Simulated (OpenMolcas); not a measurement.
**Mn³⁺ among point charges: CASSCF and CASPT2 levels and susceptibility**

Aim: the splitting of the states of Mn³⁺ in the field of 5 point charges, its lowest levels with spin-orbit coupling and its magnetic susceptibility.

Method: state-averaged CASSCF and CASPT2, spin-orbit coupling by RASSI with atomic mean-field integrals. Code: OpenMolcas 26.06.

## 1. The atom as given

```
Species                           : Mn³⁺ (manganese, Z = 25, 22 electrons)
Basis                             : ANO-RCC-VTZP [6s5p3d2f1g], 59 functions
Scalar Hamiltonian                : DKH2, point nucleus
Inactive shells                   : 1s 2s 2p 3s 3p
Active space                      : 4 electrons in 5 orbitals (3d)
Some configurations of this space : 3d4
Orbitals                          : optimised for each spin and parity, averaged over all roots
```

The outer shells:

3d4
```
3d [↑ ][↑ ][↑ ][↑ ][  ]
```

The ion sits among 5 point charges of -0.5 e arranged as a trigonal bipyramid (D3h), 1.83 Å from the ion, with the axial distance 2.104 Å.

Each step is its own input file, run in one work folder so that later steps find the files of earlier ones. Labels, J, g values, rates, χT and fits are worked out afterwards by a script from the matrices that RASSI stores.

## 2. GATEWAY and SEWARD: basis and integrals

File a.inp:

```
&GATEWAY
Coord
1

Mn 0.0 0.0 0.0
Basis=ANO-RCC-VTZP
Group=NoSym
NoMove
AngMom=0.0 0.0 0.0
AMFI
XField
5 Angstrom 0
1.830000 0.000000 0.000000 -0.500000
-0.915000 1.584826 0.000000 -0.500000
-0.915000 -1.584826 0.000000 -0.500000
0.000000 0.000000 2.104500 -0.500000
0.000000 0.000000 -2.104500 -0.500000
&SEWARD
```

Output:

```text
Basis set label: MN.ANO-RCC...6S5P3D2F1G.

      Electronic valence basis set:
      ------------------
      Associated Effective Charge  25.000000 au
      Associated Actual Charge     25.000000 au
      Nuclear Model: Point charge

      Shell  nPrim  nBasis  Cartesian Spherical Contaminant
         s      21       6        X
         p      15       5        X
         d      10       3                 X
         f       6       2                 X
         g       4       1                 X
                  Relativistic Douglas-Kroll-Hess integrals:
                    - DKH order of Hamiltonian: 2
                    - DKH order of Properties : 0
                  Atomic mean-field integrals
```

## 3. Reference wave functions, quintets, 5 roots

File a.inp:

```
&RASSCF
FileOrb=start.orb
Symmetry=1
Spin=5
nActEl=4 0 0
Inactive=9
Ras2=5
CIRoot=5 5 1
SDav=5
CIMx=300
Iter=120 100
PrWF=0.3
OrbListing=Nothing
MaxOrb=0
>>> COPY $Project.JobIph JOB001
```

start.orb holds the contracted functions of the basis, ordered by shell, or the orbitals of the step before.

Output, shortened:

```text
[...]
      Number of active orbitals                  5
[...]
      Spin quantum number                      2.0
[...]
      Active orbitals                            5
[...]
      Number of CSFs                             5
      Number of root(s) required                 5
[...]
      Convergence after  8 iterations
[...]
      Natural orbitals and occupation numbers for root  1
      sym 1:   1.000000   1.000000   0.000000   1.000000   1.000000
      Natural orbitals and occupation numbers for root  2
      sym 1:   0.000000   1.000000   1.000000   1.000000   1.000000
      Natural orbitals and occupation numbers for root  3
      sym 1:   1.000000   1.000000   0.000000   1.000000   1.000000
::    RASSCF root number  1 Total energy:  -1157.46667766
::    RASSCF root number  2 Total energy:  -1157.46627467
::    RASSCF root number  3 Total energy:  -1157.46627467
::    RASSCF root number  4 Total energy:  -1157.46335351
::    RASSCF root number  5 Total energy:  -1157.46335351
```

## 4. CASSCF: triplets, 45 roots

File a.inp:

```
&RASSCF
FileOrb=start.orb
Symmetry=1
Spin=3
nActEl=4 0 0
Inactive=9
Ras2=5
CIRoot=45 45 1
SDav=45
CIMx=300
Iter=120 100
PrWF=0.3
OrbListing=Nothing
MaxOrb=0
>>> COPY $Project.JobIph JOB002
```

Output, shortened:

```text
[...]
      Number of active orbitals                  5
[...]
      Spin quantum number                      1.0
[...]
      Active orbitals                            5
[...]
      Number of CSFs                            45
      Number of root(s) required                45
[...]
      Convergence after  7 iterations
[...]
      Natural orbitals and occupation numbers for root  1
      sym 1:   0.696294   1.159551   0.288309   1.159551   0.696295
      Natural orbitals and occupation numbers for root  2
      sym 1:   0.696348   1.159320   0.288663   1.159320   0.696349
      Natural orbitals and occupation numbers for root  3
      sym 1:   0.801126   1.000883   0.397737   0.999114   0.801140
::    RASSCF root number  1 Total energy:  -1157.36093049
::    RASSCF root number  2 Total energy:  -1157.36092126
::    RASSCF root number  3 Total energy:  -1157.36027477
[...]
::    RASSCF root number 27 Total energy:  -1157.33005212
::    RASSCF root number 28 Total energy:  -1157.33005212
::    RASSCF root number 29 Total energy:  -1157.32926460
::    RASSCF root number 30 Total energy:  -1157.32925102
```

## 5. CASSCF: singlets, 50 roots

File a.inp:

```
&RASSCF
FileOrb=start.orb
Symmetry=1
Spin=1
nActEl=4 0 0
Inactive=9
Ras2=5
CIRoot=50 50 1
SDav=50
CIMx=300
Iter=120 100
PrWF=0.3
OrbListing=Nothing
MaxOrb=0
>>> COPY $Project.JobIph JOB003
```

Output, shortened:

```text
[...]
      Number of active orbitals                  5
[...]
      Spin quantum number                      0.0
[...]
      Active orbitals                            5
[...]
      Number of CSFs                            50
      Number of root(s) required                50
[...]
      Convergence after  7 iterations
[...]
      Natural orbitals and occupation numbers for root  1
      sym 1:   0.538307   1.281372   0.538308   1.281371   0.360642
      Natural orbitals and occupation numbers for root  2
      sym 1:   0.573448   1.298932   0.153726   1.037596   0.936298
      Natural orbitals and occupation numbers for root  3
      sym 1:   0.573999   1.037596   0.153471   1.298932   0.936002
::    RASSCF root number  1 Total energy:  -1157.30887499
::    RASSCF root number  2 Total energy:  -1157.30820500
::    RASSCF root number  3 Total energy:  -1157.30820500
[...]
::    RASSCF root number 27 Total energy:  -1157.25440924
::    RASSCF root number 28 Total energy:  -1157.25440924
::    RASSCF root number 29 Total energy:  -1157.22425899
::    RASSCF root number 30 Total energy:  -1157.22380124
```

## 6. State interaction with spin-orbit coupling

File a.inp:

```
&RASSI
NrOfJobIphs=3 5 45 50
1 2 3 4 5
1 2 3 4 5 6 7 8 9 10 11 12 13 14 15 16 17 18 19 20 21 22 23 24 25 26 27
28 29 30 31 32 33 34 35 36 37 38 39 40 41 42 43 44 45
1 2 3 4 5 6 7 8 9 10 11 12 13 14 15 16 17 18 19 20 21 22 23 24 25 26 27
28 29 30 31 32 33 34 35 36 37 38 39 40 41 42 43 44 45 46 47 48 49 50
IphNames
JOB001
JOB002
JOB003
EJob
SpinOrbit
DIPRint=1.0
SOCoupling=1000.0
Subsets=2
Property=9
'ANGMOM' 1 'ANGMOM' 2 'ANGMOM' 3 'MLTPL  1' 1 'MLTPL  1' 2 'MLTPL  1' 3
'AMFI' 1 'AMFI' 2 'AMFI' 3
SOProperty=3
'ANGMOM' 1 'ANGMOM' 2 'ANGMOM' 3
```

Output:

```text
SPIN-FREE ENERGIES:
  (Shifted by EMIN (a.u.) =      -1157.4666776608)

 SF State       Relative EMIN(au)   Rel lowest level(eV)    D:o, cm**(-1)      L_eff

     1             0.0000000000        0.0000000000              0.0000         2.0
     2             0.0004029913        0.0109659523             88.4464         2.0
     3             0.0004029941        0.0109660275             88.4470         2.0
     4             0.0033241465        0.0904546337            729.5658         2.0
     5             0.0033241472        0.0904546544            729.5660         2.0
     6             0.1057471757        2.8775272425          23208.8224         5.0
     7             0.1057564038        2.8777783509          23210.8477         5.0
     8             0.1064028938        2.8953702403          23352.7359         5.0
     9             0.1064028938        2.8953702403          23352.7359         5.0
    10             0.1072755250        2.9191157446          23544.2563         5.0
    11             0.1072755268        2.9191157943          23544.2567         5.0
    12             0.1081327957        2.9424432704          23732.4055         4.9
    13             0.1081327957        2.9424432704          23732.4055         4.9
    14             0.1084521780        2.9511341043          23802.5018         4.9
    15             0.1097363224        2.9860774550          24084.3389         5.0
    16             0.1097363224        2.9860774550          24084.3389         5.0
    17             0.1194192891        3.2495644011          26209.5045         1.5
    18             0.1195476859        3.2530582551          26237.6843         1.6
    19             0.1195476859        3.2530582551          26237.6843         1.6
    20             0.1225351627        3.3343516419          26893.3597         3.0
    21             0.1225351637        3.3343516680          26893.3599         3.0
    22             0.1241704482        3.3788500265          27252.2633         3.1
    23             0.1241782509        3.3790623474          27253.9758         3.1
    24             0.1243683499        3.3842352053          27295.6977         2.8
    25             0.1243683499        3.3842352053          27295.6977         2.8
    26             0.1256104875        3.4180354906          27568.3154         2.9
    27             0.1341527609        3.6504825921          29443.1277         4.0
    28             0.1342159399        3.6522017801          29456.9939         4.0
    29             0.1342159399        3.6522017801          29456.9939         4.0
    30             0.1352675596        3.6808178118          29687.7978         4.0
    31             0.1352675596        3.6808178118          29687.7978         4.0
    32             0.1366255374        3.7177702686          29985.8395         4.0
    33             0.1366255394        3.7177703235          29985.8399         4.0
    34             0.1374130569        3.7391997663          30158.6800         4.0
    35             0.1374266375        3.7395693146          30161.6606         4.0
    51             0.1578026660        4.2940292954          34633.6820         6.0
    52             0.1584726578        4.3122607016          34780.7282         6.0
    53             0.1584726591        4.3122607351          34780.7284         6.0
    54             0.1590317490        4.3274743480          34903.4345         6.0
    55             0.1590317544        4.3274744938          34903.4357         6.0
Eigenvalues of complex Hamiltonian:
   -----------------------------------
  (Shifted by EMIN (a.u.) =      -1157.4666776608)

 SO State       Relative EMIN(au)   Rel lowest level(eV)    D:o, cm**(-1)     J-value

     1            -0.0017443048        0.0000000000              0.0000         0.8
     2            -0.0015891440        0.0042221422             34.0539         1.2
     3            -0.0011227510        0.0169133427            136.4153         1.3
     4            -0.0011227498        0.0169133746            136.4156         1.3
     5            -0.0007715246        0.0264706992            213.5006         2.2
     6            -0.0004887525        0.0341653201            275.5619         2.2
     7            -0.0004887513        0.0341653528            275.5622         2.2
     8            -0.0004681169        0.0347268439            280.0909         1.6
     9            -0.0004681164        0.0347268579            280.0910         1.6
    10             0.0002093727        0.0531622746            428.7827         2.3
    11             0.0002093748        0.0531623312            428.7831         2.3
    12             0.0009693160        0.0738413841            595.5709         1.8
    13             0.0009693186        0.0738414560            595.5715         1.8
    14             0.0020310570        0.1027328283            828.5961         1.6
    15             0.0020310570        0.1027328283            828.5961         1.6
    16             0.0026579786        0.1197922365            966.1895         2.6
    17             0.0026579787        0.1197922368            966.1895         2.6
    18             0.0030099528        0.1293699419           1043.4390         2.9
    19             0.0037964240        0.1507709132           1216.0494         3.7
    20             0.0039701426        0.1554980370           1254.1762         3.6
    21             0.0039701434        0.1554980583           1254.1764         3.6
    22             0.0042038968        0.1618588118           1305.4794         3.3
    23             0.0042038969        0.1618588165           1305.4794         3.3
    24             0.0043309348        0.1653156934           1333.3610         2.5
    25             0.0043309350        0.1653156978           1333.3610         2.5
    26             0.1048435011        2.9004019570          23393.3194         3.8
    27             0.1048435014        2.9004019655          23393.3195         3.8
    28             0.1049706524        2.9038619188          23421.2259         3.0
    29             0.1049765525        2.9040224698          23422.5208         3.0
    30             0.1057685785        2.9255745949          23596.3504         3.0
    31             0.1057685785        2.9255745950          23596.3504         3.0
    32             0.1059808071        2.9313496301          23642.9292         4.2
    33             0.1059825708        2.9313976230          23643.3163         4.2
    34             0.1063726366        2.9420118523          23728.9259         4.1
    35             0.1063726366        2.9420118549          23728.9259         4.1
    36             0.1066546464        2.9496857302          23790.8199         4.4
    37             0.1066546464        2.9496857301          23790.8199         4.4
    38             0.1067374352        2.9519385296          23808.9899         3.9
    39             0.1069240160        2.9570156515          23849.9397         3.2
    40             0.1069240160        2.9570156513          23849.9397         3.2
    41             0.1069844141        2.9586591685          23863.1955         4.6
Weights of the five most important spin-orbit-free states for each spin-orbit state.

 SO State  Total energy (au)           Spin-free states, spin, and weights
 -------------------------------------------------------------------------------------------------------
    1        -0.001744       2 2.0  0.3824    3 2.0  0.3824    1 2.0  0.1332    4 2.0  0.0505    5 2.0  0.0505
    2        -0.001589       2 2.0  0.4805    3 2.0  0.4805    4 2.0  0.0191    5 2.0  0.0191   19 1.0  0.0003
    3        -0.001123       1 2.0  0.4211    2 2.0  0.2084    3 2.0  0.2084    4 2.0  0.1417    5 2.0  0.0196
    4        -0.001123       1 2.0  0.4211    3 2.0  0.2084    2 2.0  0.2084    5 2.0  0.1417    4 2.0  0.0196
    5        -0.000772       1 2.0  0.6896    2 2.0  0.1060    3 2.0  0.1060    4 2.0  0.0489    5 2.0  0.0489
    6        -0.000489       1 2.0  0.4135    2 2.0  0.2649    3 2.0  0.2649    5 2.0  0.0283    4 2.0  0.0280
    7        -0.000489       1 2.0  0.4135    3 2.0  0.2649    2 2.0  0.2649    4 2.0  0.0283    5 2.0  0.0280
    8        -0.000468       1 2.0  0.7118    2 2.0  0.1846    5 2.0  0.0515    4 2.0  0.0515   18 1.0  0.0002
    9        -0.000468       1 2.0  0.7118    3 2.0  0.1846    5 2.0  0.0515    4 2.0  0.0515   18 1.0  0.0002
   10         0.000209       2 2.0  0.7512    1 2.0  0.2353    4 2.0  0.0066    5 2.0  0.0066   21 1.0  0.0001
   11         0.000209       3 2.0  0.7512    1 2.0  0.2353    5 2.0  0.0066    4 2.0  0.0066   20 1.0  0.0001
   12         0.000969       3 2.0  0.4666    2 2.0  0.4666    5 2.0  0.0332    4 2.0  0.0332   22 1.0  0.0003
```

These steps: 26 s of run time, 1 thread, shared host.

Spin-free states, with their symmetry labels:

```
state  degeneracy  E (cm-1)  free-ion L (%)
  5A1           1         0         D (100)
   5E           2        88         D (100)
   5E           2       730         D (100)
  3A1           1     23209          H (98)
  3A2           1     23211          H (98)
   3E           2     23353         H (100)
   3E           2     23544         H (100)
   3E           2     23732          H (96)
  3A2           1     23803          H (96)
   3E           2     24084         H (100)
  3A2           1     26210          P (86)
   3E           2     26238          P (85)
   3E           2     26893          F (99)
  3A1           1     27252          F (97)
  3A2           1     27254          F (97)
   3E           2     27296          F (88)
  3A2           1     27568          F (85)
  3A1           1     29443         G (100)
   3E           2     29457         G (100)
   3E           2     29688          G (98)
   3E           2     29986          G (99)
  3A2           1     30159         G (100)
  3A1           1     30162         G (100)
  1A1           1     34634          I (98)
```

With spin-orbit coupling:

| E (cm-1) | Degeneracy | Label | 2S+1 | g |
| --- | --- | --- | --- | --- |
| 0.0 | 1 | A1 | 5 |  |
| 34.1 | 1 | A2 | 5 |  |
| 136.4 | 2 | E | 5 | 0.00 0.00 2.17 |
| 213.5 | 1 | A1 | 5 |  |
| 275.6 | 2 | E | 5 | 0.00 0.00 1.99 |
| 280.1 | 2 | E | 5 | 0.00 0.00 7.06 |
| 428.8 | 2 | E | 5 | 0.00 0.00 4.97 |
| 595.6 | 2 |  | 5 | 0.00 0.00 8.14 |
| 828.6 | 2 | E | 5 | 0.00 0.00 12.01 |
| 966.2 | 2 | E | 5 | 0.00 0.00 5.52 |
| 1043 | 1 | A2 | 5 |  |
| 1216 | 1 | A1 | 5 |  |
| 1254 | 2 | E | 5 | 0.00 0.00 2.33 |
| 1305 | 2 | E | 5 | 0.00 0.00 5.98 |
| 1333 | 2 |  | 5 | 0.00 0.00 9.88 |
| 23393 | 2 | E | 3 | 0.00 0.00 2.16 |
| 23421 | 1 | A2 | 3 |  |
| 23423 | 1 | A1 | 3 |  |
| 23596 | 2 | E | 3 | 0.00 0.00 8.94 |
| 23643 | 1 | A2 | 3 |  |
| 23643 | 1 | A1 | 3 |  |
| 23729 | 2 | E | 3 | 0.00 0.00 0.50 |
| 23791 | 2 | E | 3 | 0.00 0.00 8.99 |
| 23809 | 1 | A1 | 3 |  |

The table of states holds 24 of 65 computed; the rest, higher up, is left out. Labels of spin-orbit levels are those of the rotation subgroup (D3 for D3h). Principal g values are given for doublets only; a zero marks a field direction without first-order Zeeman splitting.

Powder χT (cm³ K/mol): 0.04 at 2 K, 0.11 at 5 K, 0.22 at 10 K, 0.40 at 20 K, 0.73 at 50 K, 1.07 at 100 K, 1.34 at 150 K, 1.56 at 200 K, 1.74 at 250 K, 1.89 at 300 K.

Orbitals of the lowest block (energies include the constant potential of the surroundings):

```csv
shell,space,energy (hartree),mean occupation,⟨r²⟩ (bohr²)
1s,inactive,-243.1703,2.000,0.00495
2s,inactive,-30.2385,2.000,0.0910
2p,inactive,-25.5950,6.000,0.0745
3s,inactive,-4.5387,2.000,0.820
3p,inactive,-3.1348,6.000,0.933
3d,RAS2,,4.000,1.32
```

(Continued in part 2 of 2.)

Cost: of two timed runs behind this, the shorter took 25 s of wall time and the longer 26 s, on one thread (processor not recorded).
